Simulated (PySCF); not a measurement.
# C9H9FeO2+: ligand-field states, spin distribution

Aim: compute the ligand-field states, spin distribution of C9H9FeO2+ (`[O+]#[C-]->[Fe+2]12345(<-[C-]#[O+])(<-[CH2]=[CH2]->1)<-[cH]1[cH]->2[cH]->3[cH-]->4[cH]->51`).

Computed with PySCF 2.14.0 and routines of our own; the level stands in each step. Atoms count from 0.

### 1 The system as given

21 atoms, charge 1, states of the metal's open shell are computed; geometry from: GFN2-xTB, shaken.

### 2 Relaxing the molecule at B3LYP-D3(BJ)/def2-SVP

The job: settings as JSON, then the geometry in Å.

```
{"job": {"xc": "B3LYP", "basis": "def2-SVP", "d3": "d3bj", "grid": 1, "maxiter": 40, "kind": "geom"}, "charge": 1, "metal": "Fe", "open_shell": "d6"}
Fe     0.145480     0.267390    -0.293510
C      0.103920     1.480290     1.492400
C      1.302360     0.715850     1.508330
C      0.909110    -0.654550     1.580980
C     -0.497870    -0.722550     1.637560
C     -0.984960     0.592760     1.579700
H      0.054140     2.543480     1.544060
H      2.304930     1.056390     1.579190
H      1.584170    -1.501060     1.674100
H     -1.100260    -1.598260     1.785220
H     -2.044280     0.901410     1.707740
C      1.585150     0.445090    -1.295170
O      2.540280     0.587340    -1.897000
C     -0.506890     1.585420    -1.265940
O     -0.908670     2.467800    -1.837620
C     -1.323800    -0.914340    -1.567550
C     -0.138320    -1.595130    -1.501320
H     -2.128400    -1.140860    -0.875890
H     -1.592680    -0.406600    -2.479280
H      0.533330    -1.649710    -2.384620
H      0.019510    -2.417340    -0.780860
```

Launch:

```console
OMP_NUM_THREADS=1 python lf_run.py task.json out
```

This one command runs all jobs of the session in turn.

The program printed:

```text
step   0  E = -1761.85447990  max force = 0.036589
step   1  E = -1761.86575737  max force = 0.009513
step   2  E = -1761.86818690  max force = 0.004924
step   3  E = -1761.86861526  max force = 0.002604
step   4  E = -1761.86881021  max force = 0.002525
step   5  E = -1761.86886535  max force = 0.001491
step   6  E = -1761.86888620  max force = 0.000491
step   7  E = -1761.86889802  max force = 0.000554
step   8  E = -1761.86890707  max force = 0.001061
step   9  E = -1761.86891331  max force = 0.001100
step  10  E = -1761.86891791  max force = 0.000695
step  11  E = -1761.86892027  max force = 0.000412
optimisation converged
```

Wall time 8.1 min (1 thread of Arm Neoverse V2, shared host); peak memory 0.98 GiB.

Along the way:

```
step  energy from step 0 (eV)  largest force component (eV/Å)
   0                   0.0000                          1.8815
   1                  -0.3069                          0.4892
   2                  -0.3730                          0.2532
   3                  -0.3846                          0.1339
   4                  -0.3899                          0.1298
   5                  -0.3914                          0.0767
   6                  -0.3920                          0.0252
   7                  -0.3923                          0.0285
   8                  -0.3926                          0.0546
   9                  -0.3928                          0.0566
  10                  -0.3929                          0.0357
  11                  -0.3929                          0.0212
```

Distances of close pairs at the start and the end, largest changes first:

```
   bond  before (Å)  after (Å)  change (Å)
 Fe0–C4       2.263      2.146      -0.118
 Fe0–C3       2.224      2.132      -0.092
 Fe0–C5       2.212      2.131      -0.081
Fe0–C15       2.276      2.210      -0.065
 Fe0–C2       2.188      2.124      -0.064
 Fe0–C1       2.159      2.117      -0.043
Fe0–C11       1.763      1.805      +0.042
Fe0–C13       1.763      1.804      +0.041
```

The next job starts from the end point, and lists it.

```
                         at the end point                value
  point group (found at 0.08 Å tolerance)                   C1
rotational constants (GHz, main isotopes)  1.061, 0.915, 0.839
```

### 3 Ligand-field states: state-averaged CASSCF

The job: settings as JSON, then the geometry in Å.

```
{"job": {"kind": "lf", "basis": {"metal": "x2c-TZVPall", "ligand": "x2c-SVPall"}, "nevpt": true, "tol": 5}, "charge": 1, "metal": "Fe", "open_shell": "d6"}
Fe     0.000000     0.000000     0.000000
C      0.841205    -0.000000     1.942213
C     -0.294986    -0.849335     1.923845
C     -1.437640    -0.060419     1.573554
C     -0.994348     1.280985     1.404843
C      0.407128     1.329422     1.615475
H      1.860768    -0.304298     2.175038
H     -0.294268    -1.918125     2.134376
H     -2.462001    -0.418793     1.487944
H     -1.622240     2.125584     1.123010
H      1.038345     2.215242     1.563730
C     -0.298509    -1.638028    -0.696424
O     -0.478891    -2.688087    -1.090385
C      1.662414     0.102426    -0.693609
O      2.727234     0.157905    -1.085712
C     -0.383958     1.466478    -1.608782
C     -1.451312     0.595671    -1.558990
H     -0.402526     2.424891    -1.086480
H      0.353016     1.382814    -2.411112
H     -1.563378    -0.179518    -2.320959
H     -2.355222     0.833254    -0.995568
```

Method: state-averaged CASSCF of the metal d shell, SC-NEVPT2 on the averaged canonical orbitals, state-interaction spin-orbit coupling.

The program printed:

```text
basis functions 247, electrons 104, active (6e, 5o)
stage 1: DIIS on the effective Fock matrix, level shift 0.30
cycle   1  E = -1760.5745418097  dE = -1.761e+03  max|g| = 2.172e+00
cycle   2  E = -1761.7858487519  dE = -1.211e+00  max|g| = 1.789e+00
cycle   3  E = -1755.4303050053  dE =  6.356e+00  max|g| = 3.362e+00
cycle   4  E = -1764.4470159590  dE = -9.017e+00  max|g| = 1.005e+00
cycle   5  E = -1765.7708674736  dE = -1.324e+00  max|g| = 3.970e-01
cycle   6  E = -1766.3028822593  dE = -5.320e-01  max|g| = 1.071e-01
cycle   7  E = -1766.3492131337  dE = -4.633e-02  max|g| = 6.501e-02
cycle   8  E = -1766.3623229474  dE = -1.311e-02  max|g| = 6.277e-02
cycle   9  E = -1766.3379620672  dE =  2.436e-02  max|g| = 1.359e-01
cycle  10  E = -1766.2455488263  dE =  9.241e-02  max|g| = 2.504e-01
cycle  11  E = -1766.0401198927  dE =  2.054e-01  max|g| = 4.049e-01
cycle  12  E = -1765.8050581497  dE =  2.351e-01  max|g| = 5.111e-01
cycle  13  E = -1765.6858519030  dE =  1.192e-01  max|g| = 6.101e-01
cycle  14  E = -1765.6441509383  dE =  4.170e-02  max|g| = 6.413e-01
cycle  15  E = -1765.6574729608  dE = -1.332e-02  max|g| = 6.149e-01
stage 2: quasi-Newton rotations from the point of smallest gradient
cycle  18  E = -1766.3681550549  dE = -5.832e-03  max|g| = 2.471e-02
cycle  19  E = -1766.3724958827  dE = -4.341e-03  max|g| = 9.078e-03
cycle  20  E = -1766.3734268720  dE = -9.310e-04  max|g| = 5.971e-03
cycle  21  E = -1766.3735765203  dE = -1.496e-04  max|g| = 3.009e-03
cycle  22  E = -1766.3736320926  dE = -5.557e-05  max|g| = 1.442e-03
cycle  23  E = -1766.3736413464  dE = -9.254e-06  max|g| = 9.461e-04
cycle  24  E = -1766.3736441663  dE = -2.820e-06  max|g| = 2.452e-04
cycle  25  E = -1766.3736446473  dE = -4.810e-07  max|g| = 1.252e-04
cycle  26  E = -1766.3736447413  dE = -9.401e-08  max|g| = 5.919e-05
cycle  27  E = -1766.3736447634  dE = -2.206e-08  max|g| = 1.669e-05
cycle  28  E = -1766.3736447658  dE = -2.385e-09  max|g| = 6.625e-06
converged average energy = -1766.3736447658

 mult deg   label        CASSCF/cm-1   NEVPT2/cm-1
   1   1   1G                  0.0           0.0
   3   1   3H               7703.2       21766.9
   3   1   3H               8030.6       22390.6
   3   1   3H              12677.9       27721.8
   3   1   3H              12774.2       28018.7
   1   1   1I              15889.6       29663.6
   1   1   1I              16225.9       30285.8
   3   1   3G              16717.5       31877.2
   3   1   3G              19373.8       34043.7
   1   1   1I              22700.7       35144.2
   1   1   1I              20823.4       35892.0
   5   1   5D               9302.6       38676.2
   5   1   5D              10014.3       39716.1
   5   1   5D              13222.1       43070.6
   1   1   1F              30502.7       45497.6
   1   1   1F              32846.6       47537.2
   3   1   3H              25109.7       51581.0
   3   1   3H              28431.4       55842.8
   3   1   3H              28837.1       56472.3
   3   1   3H              30213.0       57214.9
   3   1   3G              31353.1       57396.1
   3   1   3P              31566.9       58186.4
   3   1   3H              30981.2       58498.9
   3   1   3G              34047.4       59313.6
   3   1   3G              32938.6       59570.6
   1   1   1G              34689.8       60233.6
   3   1   3G              33971.8       60638.1
   1   1   1I              35236.6       60699.7
   3   1   3G              34636.3       61458.2
   3   1   3G              35594.2       62630.9
   1   1   1I              38252.8       62848.1
   1   1   1I              37354.9       62986.0
   3   1   3F              37256.4       63370.1
   1   1   1I              40614.2       63461.9
   3   1   3D              38222.9       63627.4
   1   1   1I              41340.3       67296.5
   1   1   1I              41538.9       67661.2
   1   1   1G              46615.1       70918.9
   1   1   1F              47129.1       70926.1
   1   1   1G              44228.0       71072.2
   1   1   1G              44902.9       71075.5
   1   1   1F              46862.2       71411.8
   5   1   5D              31182.5       71539.8
   1   1   1F              48729.5       73242.6
   5   1   5D              35353.5       76091.1
   3   1   3F              46187.3       76632.9
   3   1   3H              48908.1       77839.6
   1   1   1G              54142.8       79545.4
   3   1   3H              49638.8       81020.9
   1   1   1G              54901.0       81727.0
   3   1   3F              50964.4       83323.4
   3   1   3H              51165.9       84059.1
   3   1   3H              48794.9       85119.6
   3   1   3P              57525.9       87638.8
   1   1   1G              61232.7       87958.3
   3   1   3H              53663.8       88098.0
   3   1   3H              52654.4       88972.6
   3   1   3G              53788.0       89650.3
   1   1   1I              60249.7       90473.6
   3   1   3G              54323.2       91079.2

spin-orbit levels / cm-1
      0.00  x1  1G 1.00
  21686.46  x1  3H 0.89 3H 0.11
  21688.45  x1  3H 0.89 3H 0.11
  21768.70  x1  3H 1.00
  22390.46  x1  3H 1.00
  22481.36  x1  3H 0.89 3H 0.11
  22482.75  x1  3H 0.89 3H 0.11
  27635.41  x1  3H 0.85 3H 0.13
  27649.47  x1  3H 0.83 3H 0.17
  27691.54  x1  3H 0.96 3H 0.03
  28010.85  x1  3H 0.99
  28090.47  x1  3H 0.83 3H 0.17
  28092.11  x1  3H 0.83 3H 0.17
  29704.91  x1  1I 0.98
  30311.39  x1  1I 0.98
  31888.86  x1  3G 1.00
  31907.10  x1  3G 0.99
  31920.71  x1  3G 0.99
  34052.68  x1  3G 0.99
  34055.73  x1  3G 1.00
  34062.55  x1  3G 1.00
  35174.51  x1  1I 1.00
  35924.74  x1  1I 0.99
  38635.27  x1  5D 0.94 5D 0.06
  38635.54  x1  5D 0.94 5D 0.06
  38684.13  x1  5D 0.98
  38692.01  x1  5D 0.98
  38707.15  x1  5D 1.00
  39741.22  x1  5D 1.00
  39762.43  x1  5D 0.98
```

Wall time 43 s (1 thread of Arm Neoverse V2, shared host); peak memory 0.84 GiB.

Warnings kept with the result: strongly covalent, metal-shell active space is small for this complex.

In short:

```
             quantity     value
spin-orbit constant ζ  364 cm⁻¹
```

Powder susceptibility:

```
T (K)  χT (cm³ K/mol)  μ(eff)
    2           0.000    0.04
    5           0.000    0.06
   10           0.001    0.08
   20           0.002    0.11
   30           0.002    0.14
   50           0.004    0.17
   75           0.006    0.21
  100           0.008    0.25
  150           0.011    0.30
  200           0.015    0.35
  250           0.019    0.39
  300           0.023    0.43
```

### 4 Spin distribution: unrestricted DFT, spin states

The job, as its differences from that of step 3:

```diff
@@ -1,2 +1,2 @@
-{"job": {"kind": "lf", "basis": {"metal": "x2c-TZVPall", "ligand": "x2c-SVPall"}, "nevpt": true, "tol": 5}, "charge": 1, "metal": "Fe", "open_shell": "d6"}
+{"job": {"kind": "spin", "xc": "OPBE"}, "charge": 1, "metal": "Fe", "open_shell": "d6"}
 Fe     0.000000     0.000000     0.000000
```

With the program's defaults for keys left out, this is: unrestricted DFT energies of the spin multiplicities at one geometry, beside CASSCF and NEVPT2 of the metal shell.

The program printed:

```text
multiplicity 5
final grid: 184896 points
cycle   1  E = -1771.0097258287  dE = -7.878e-02  |g| = 4.108e-01  |ddm| = 1.431e+00
cycle   2  E = -1769.3040791805  dE =  1.706e+00  |g| = 2.384e+00  |ddm| = 2.261e+00
cycle   3  E = -1770.9928943911  dE = -1.689e+00  |g| = 4.488e-01  |ddm| = 1.804e+00
cycle   4  E = -1771.0719252214  dE = -7.903e-02  |g| = 1.616e-01  |ddm| = 5.033e-01
cycle   5  E = -1771.0752572593  dE = -3.332e-03  |g| = 9.269e-02  |ddm| = 2.041e-01
cycle   6  E = -1771.0792490523  dE = -3.992e-03  |g| = 2.825e-02  |ddm| = 1.320e-01
cycle   7  E = -1771.0795375704  dE = -2.885e-04  |g| = 8.672e-03  |ddm| = 3.058e-02
cycle   8  E = -1771.0795555233  dE = -1.795e-05  |g| = 5.323e-03  |ddm| = 1.810e-02
cycle   9  E = -1771.0795723264  dE = -1.680e-05  |g| = 2.208e-03  |ddm| = 1.177e-02
cycle  10  E = -1771.0795787806  dE = -6.454e-06  |g| = 1.652e-03  |ddm| = 1.019e-02
cycle  11  E = -1771.0795833034  dE = -4.523e-06  |g| = 1.472e-03  |ddm| = 7.530e-03
cycle  12  E = -1771.0795951161  dE = -1.181e-05  |g| = 1.517e-03  |ddm| = 2.249e-02
cycle  13  E = -1771.0796003553  dE = -5.239e-06  |g| = 1.282e-03  |ddm| = 9.935e-03
cycle  14  E = -1771.0796165430  dE = -1.619e-05  |g| = 1.402e-03  |ddm| = 3.824e-02
cycle  15  E = -1771.0796284736  dE = -1.193e-05  |g| = 1.172e-03  |ddm| = 3.826e-02
cycle  16  E = -1771.0796303361  dE = -1.863e-06  |g| = 9.688e-04  |ddm| = 7.132e-03
cycle  17  E = -1771.0796334827  dE = -3.147e-06  |g| = 5.267e-04  |ddm| = 1.548e-02
cycle  18  E = -1771.0796353423  dE = -1.860e-06  |g| = 1.144e-03  |ddm| = 4.340e-02
cycle  19  E = -1771.0796363441  dE = -1.002e-06  |g| = 3.180e-04  |ddm| = 7.963e-03
cycle  20  E = -1771.0796363916  dE = -4.747e-08  |g| = 2.002e-04  |ddm| = 6.960e-04
converged SCF energy = -1771.0796363916
multiplicity 3
final grid: 184896 points
cycle   1  E = -1771.0356769599  dE = -8.693e-02  |g| = 6.072e-01  |ddm| = 1.662e+00
cycle   2  E = -1764.6841453246  dE =  6.352e+00  |g| = 4.229e+00  |ddm| = 3.113e+00
cycle   3  E = -1770.9965839003  dE = -6.312e+00  |g| = 6.784e-01  |ddm| = 2.846e+00
cycle   4  E = -1771.1480400972  dE = -1.515e-01  |g| = 2.287e-01  |ddm| = 7.716e-01
cycle   5  E = -1771.1577770256  dE = -9.737e-03  |g| = 1.700e-01  |ddm| = 3.314e-01
cycle   6  E = -1771.1665955102  dE = -8.818e-03  |g| = 8.553e-02  |ddm| = 2.199e-01
cycle   7  E = -1771.1698757474  dE = -3.280e-03  |g| = 2.639e-02  |ddm| = 1.023e-01
cycle   8  E = -1771.1700729899  dE = -1.972e-04  |g| = 1.074e-02  |ddm| = 2.782e-02
cycle   9  E = -1771.1701051211  dE = -3.213e-05  |g| = 7.754e-03  |ddm| = 2.537e-02
cycle  10  E = -1771.1701344819  dE = -2.936e-05  |g| = 3.633e-03  |ddm| = 2.027e-02
cycle  11  E = -1771.1701416423  dE = -7.160e-06  |g| = 1.228e-03  |ddm| = 7.521e-03
cycle  12  E = -1771.1701431068  dE = -1.465e-06  |g| = 1.217e-03  |ddm| = 5.271e-03
cycle  13  E = -1771.1701443782  dE = -1.271e-06  |g| = 7.933e-04  |ddm| = 5.112e-03
cycle  14  E = -1771.1701448740  dE = -4.958e-07  |g| = 5.130e-04  |ddm| = 3.131e-03
converged SCF energy = -1771.1701448740
multiplicity 1
final grid: 184896 points
cycle   1  E = -1771.1674836379  dE = -1.478e-01  |g| = 4.962e-01  |ddm| = 1.559e+00
cycle   2  E = -1766.5324137350  dE =  4.635e+00  |g| = 3.897e+00  |ddm| = 2.422e+00
cycle   3  E = -1771.0482030315  dE = -4.516e+00  |g| = 8.159e-01  |ddm| = 2.120e+00
cycle   4  E = -1771.2274574079  dE = -1.793e-01  |g| = 3.288e-01  |ddm| = 5.704e-01
cycle   5  E = -1771.2461826885  dE = -1.873e-02  |g| = 1.606e-01  |ddm| = 2.419e-01
cycle   6  E = -1771.2493019717  dE = -3.119e-03  |g| = 1.148e-01  |ddm| = 2.046e-01
cycle   7  E = -1771.2550739589  dE = -5.772e-03  |g| = 2.432e-02  |ddm| = 1.319e-01
cycle   8  E = -1771.2553259514  dE = -2.520e-04  |g| = 1.461e-02  |ddm| = 4.413e-02
cycle   9  E = -1771.2553780494  dE = -5.210e-05  |g| = 6.879e-03  |ddm| = 1.386e-02
cycle  10  E = -1771.2553909640  dE = -1.291e-05  |g| = 1.317e-03  |ddm| = 5.665e-03
cycle  11  E = -1771.2553916317  dE = -6.677e-07  |g| = 5.267e-04  |ddm| = 2.127e-03
converged SCF energy = -1771.2553916317
```

Run time: 4.4 min. Hardware: 1 thread of Arm Neoverse V2, shared host; peak memory 0.53 GiB.

(Continued in part 2 of 2.)
